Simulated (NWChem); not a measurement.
A series in which one site is exchanged, each optimised at PBE0/def2-SVP with NWChem, gas phase unless a solvent is named. Some are not confirmed as minima by frequencies. def2 effective core potentials on Y, Sb, La, Bi; no spin-orbit coupling.

A: [Cl][Bi]([CH3])[Cl] (CH3BiCl2; site = Bi)
B: [CH3][Sb]([Cl])[Cl] (CH3Cl2Sb; site = Sb)
C: [Cl][La]([CH3])[Cl] (CH₃Cl₂La; site = La)
D: [CH3][Y]([Cl])[Cl] (CH₃Cl₂Y; site = Y)

Values for A:

```
Item                                                 Result
---------------------------------------------------  ------
dipole (D), PBE0/def2-SVP                              4.17
orbital gap (eV), PBE0/def2-SVP                        5.75
static polarisability, PBE0/def2-SVPD (bohr³)          89.1
lowest singlet excitation, PBE0/def2-SVPD, TDA (eV)    4.39
```

### Question
How do these values change for the other members?

### Answer
```tsv
change from A	B	C	D
dipole (D), PBE0/def2-SVP	-0.91	+0.88	-2.58
orbital gap (eV), PBE0/def2-SVP	+0.30	-1.22	-0.93
static polarisability, PBE0/def2-SVPD (bohr³)	-5.3	+1.8	-8.7
lowest singlet excitation, PBE0/def2-SVPD, TDA (eV)	+0.38	-1.13	-0.99
```
